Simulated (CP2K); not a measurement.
# PM6 run of InCl2F (SMILES [F][In]([Cl])[Cl])

Aim: the vertical electron affinity of InCl2F at PM6, from 2 runs. 

The results are computed with CP2K 2026.2.

## (1) Starting point

InCl2F has 4 atoms, charge 0, and is taken as a singlet. As SMILES, `[F][In]([Cl])[Cl]`. Geometry: a GFN2-xTB relaxation, a rough one for these elements and not checked as a minimum.

Bond lengths: In1–Cl2 2.288 Å, In1–Cl3 2.288 Å, In1–F4 1.977 Å. Angles: Cl2–In1–Cl3 131.3°, Cl2–In1–F4 114.3°, Cl3–In1–F4 114.4°.

## (2) Energy and gradient at PM6

calc.inp

```
&GLOBAL
    PROJECT calc
    RUN_TYPE ENERGY_FORCE
    PRINT_LEVEL MEDIUM
&END GLOBAL

&FORCE_EVAL
    METHOD QUICKSTEP
    &DFT
        ! Quickstep
        &QS
            METHOD PM6
            EPS_DEFAULT 1.0E-10
            &SE
                &COULOMB
                    CUTOFF [angstrom] 50
                    RC_RANGE [angstrom] 0
                &END COULOMB
                &EXCHANGE
                    CUTOFF [angstrom] 50
                    RC_RANGE [angstrom] 0
                &END EXCHANGE
            &END SE
        &END QS
        &POISSON
            PERIODIC NONE
            POISSON_SOLVER ANALYTIC
        &END POISSON
        &SCF
            SCF_GUESS ATOMIC
            EPS_SCF 1.0E-06
            MAX_SCF 40
            &OT
                MINIMIZER DIIS
                PRECONDITIONER FULL_ALL
            &END OT
            &OUTER_SCF
                EPS_SCF 1.0E-06
                MAX_SCF 10
            &END OUTER_SCF
        &END SCF
        ! extra output
        &PRINT
            &MOMENTS
                PERIODIC F
                REFERENCE COM
                MAX_MOMENT 1
            &END MOMENTS
            &MO_CUBES
                NLUMO 1
                NHOMO -1
                WRITE_CUBE F
            &END MO_CUBES
            &HIRSHFELD OFF
            &END HIRSHFELD
        &END PRINT
    &END DFT
    &SUBSYS
        &CELL
            ABC 15.6 15.6 12
            PERIODIC NONE
        &END CELL
        &COORD
            In     7.318325     7.712525     6.006755
            Cl     9.592695     7.459455     6.015585
            Cl     6.007305     9.587945     5.984415
            F      6.309295     6.012055     6.003225
        &END COORD
    &END SUBSYS
    ! extra output
    &PRINT
        &FORCES ON
        &END FORCES
    &END PRINT
&END FORCE_EVAL
```

Launch:

```bash
$ OMP_NUM_THREADS=1 cp2k.psmp -i calc.inp > calc.out 2>&1
```

Standard output:

```text
CP2K| version string:                                       CP2K version 2026.2
[...]
 GLOBAL| Method name                                                        CP2K
[...]
 GLOBAL| Run type                                                   ENERGY_FORCE
[...]
                             - Atoms:                                          4
[...]
                             - Spherical basis functions:                     26
[...]
 Number of electrons:                                                         24
[...]
     1 OT DIIS     0.15E+00    0.0     0.15175311       -36.7038440029 -3.67E+01
[...]
    33 OT DIIS     0.15E+00    0.0     0.00000081       -38.1206752045 -1.22E-10
  *** SCF run converged in    33 steps ***
  Core-core repulsion energy [eV]:                            896.35060730894156
  Core Hamiltonian energy [eV]:                             -1700.96016247073499
  Two-electron integral energy [eV]:                         -465.41354140060116
  Electronic energy [eV]:                                   -1933.66693317103568
  Total energy [eV]:                                        -1037.31632586209412
  Atomic reference energy [eV]:                              1032.43130727539028
  Heat of formation [kcal/mol]:                              -112.65121370373367
[...]
 SE_DIPOLE| Moment [Debye]         -0.64191009      -1.08454923      -0.02784370
 SE_DIPOLE| Derivative [a.u.]       0.00000000       0.00000000       0.00000000
 *** WARNING in qs_scf_post_se.F:140 :: Printing of MO cube files not ***
 *** implemented for Semi-Empirical method.                           ***
 ENERGY| Total FORCE_EVAL ( QS ) energy [hartree]            -38.120675204606727
 FORCES| Atomic forces [hartree/bohr]
 FORCES|   Atom     x               y               z               |f|
 FORCES|      1 -1.35211631E-02 -2.28590469E-02 -1.57687647E-04   2.65590426E-02
 FORCES|      2  1.68486084E-02  6.48183434E-04  1.33527591E-04   1.68616006E-02
 FORCES|      3 -7.52295238E-03  1.51299066E-02 -7.85132063E-05   1.68971906E-02
 FORCES|      4  4.19550715E-03  7.08095688E-03  1.02673263E-04   8.23120722E-03
 FORCES| Sum     1.66533454E-16  2.77555756E-16 -8.67361738E-19
 FORCES| Total atomic force                                       3.23684015E-16
[...]
```

It took 0.53 s on 1 thread of Arm Neoverse V1, shared host.

## (3) The doublet anion, same level

gas.inp

```
&GLOBAL
 PROJECT_NAME gas
 RUN_TYPE ENERGY_FORCE
 PRINT_LEVEL MEDIUM
&END GLOBAL
&FORCE_EVAL
 METHOD QUICKSTEP
 &DFT
  CHARGE -1
  MULTIPLICITY 2
  UNRESTRICTED_KOHN_SHAM T
  &QS
   METHOD PM6
   EPS_DEFAULT 1.0E-10
   &SE
    &COULOMB
     CUTOFF [angstrom] 50
     RC_RANGE [angstrom] 0
    &END COULOMB
    &EXCHANGE
     CUTOFF [angstrom] 50
     RC_RANGE [angstrom] 0
    &END EXCHANGE
   &END SE
  &END QS
  &POISSON
   PERIODIC NONE
   POISSON_SOLVER ANALYTIC
  &END POISSON
  &SCF
   SCF_GUESS ATOMIC
   EPS_SCF 1.0E-06
   MAX_SCF 100
   ADDED_MOS 2
   &DIAGONALIZATION
    ALGORITHM STANDARD
   &END DIAGONALIZATION
   &MIXING
    METHOD DIRECT_P_MIXING
    ALPHA 0.4
   &END MIXING
  &END SCF
  &PRINT
   &MOMENTS
    PERIODIC F
    REFERENCE COM
    MAX_MOMENT 1
   &END MOMENTS
   &MO ON
    ENERGIES T
    OCCUPATION_NUMBERS T
    NDIGITS 6
    &EACH
     QS_SCF 0
    &END EACH
    ADD_LAST NUMERIC
   &END MO
   &HIRSHFELD OFF
   &END HIRSHFELD
  &END PRINT
 &END DFT
 &SUBSYS
  &CELL
   ABC 15.6 15.6 12
   PERIODIC NONE
  &END CELL
  &COORD
   In     7.318325     7.712525     6.006755
   Cl     9.592695     7.459455     6.015585
   Cl     6.007305     9.587945     5.984415
   F      6.309295     6.012055     6.003225
  &END COORD
 &END SUBSYS
 &PRINT
  &FORCES ON
  &END FORCES
 &END PRINT
&END FORCE_EVAL
```

Launch:

```bash
$ OMP_NUM_THREADS=1 cp2k.psmp gas.inp > gas.out
```

Standard output:

```text
CP2K| version string:                                       CP2K version 2026.2
[...]
 GLOBAL| Method name                                                        CP2K
[...]
 GLOBAL| Run type                                                   ENERGY_FORCE
[...]
                             - Atoms:                                          4
[...]
                             - Spherical basis functions:                     26
[...]
 Number of electrons:                                                         13
[...]
     1 P_Mix/Diag. 0.40E+00    0.0     0.59336625       -34.9318257665 -3.49E+01
[...]
    24 DIIS/Diag.  0.40E-06    0.0     0.00000055       -38.2251777686  2.81E-12
  *** SCF run converged in    24 steps ***
  Core-core repulsion energy [eV]:                            896.35060730894156
  Core Hamiltonian energy [eV]:                             -1757.63175977564333
  Two-electron integral energy [eV]:                         -357.75766555710987
  Electronic energy [eV]:                                   -1936.51059255419818
  Total energy [eV]:                                        -1040.15998524525685
  Atomic reference energy [eV]:                              1032.43130727539028
  Heat of formation [kcal/mol]:                              -178.22756212238747
[...]
 SE_DIPOLE| Moment [Debye]          0.25620985       0.43210225       0.08603777
 SE_DIPOLE| Derivative [a.u.]       0.00000000       0.00000000       0.00000000
 ENERGY| Total FORCE_EVAL ( QS ) energy [hartree]            -38.225177768556193
 FORCES| Atomic forces [hartree/bohr]
 FORCES|   Atom     x               y               z               |f|
 FORCES|      1 -1.45078778E-02 -2.44705918E-02  2.73053424E-03   2.85787369E-02
 FORCES|      2  5.23154349E-02 -9.98415620E-03 -5.86876760E-04   5.32628626E-02
 FORCES|      3 -3.38260342E-02  4.11718795E-02 -1.33613230E-03   5.33020591E-02
 FORCES|      4 -3.98152293E-03 -6.71713150E-03 -8.07525172E-04   7.85012594E-03
 FORCES| Sum    -2.22044605E-16  1.66533454E-16  8.67361738E-19
 FORCES| Total atomic force                                       2.77557111E-16
[...]
```

Run time: 0.33 s. Hardware: 1 thread of Arm Neoverse V1, shared host.

## (4) Summary of results

Level: PM6.

```
                                                 quantity            value
                             singlet InCl2F: total energy     -38.12068 Eh
                            singlet InCl2F: dipole moment           1.26 D
singlet InCl2F: heat of formation at this unrelaxed shape  -112.7 kcal/mol
                 singlet InCl2F: largest force on an atom       1.366 eV/Å
                              doublet anion: total energy     -38.22518 Eh
        doublet anion: HOMO energy (highest over α and β)         -3.36 eV
         doublet anion: LUMO energy (lowest over α and β)          4.12 eV
 doublet anion: heat of formation at this unrelaxed shape  -178.2 kcal/mol
                  doublet anion: largest force on an atom       2.741 eV/Å
        vertical electron affinity (to the doublet anion)         2.844 eV
```

**Reading.** At fixed nuclei the extra electron is bound by 2.84 eV (274 kJ/mol). The largest force (singlet InCl2F) is 1.37 eV/Å: the shape isn't a stationary point for this species at this level. A minimal valence basis can't be trusted even for the sign of an electron affinity.
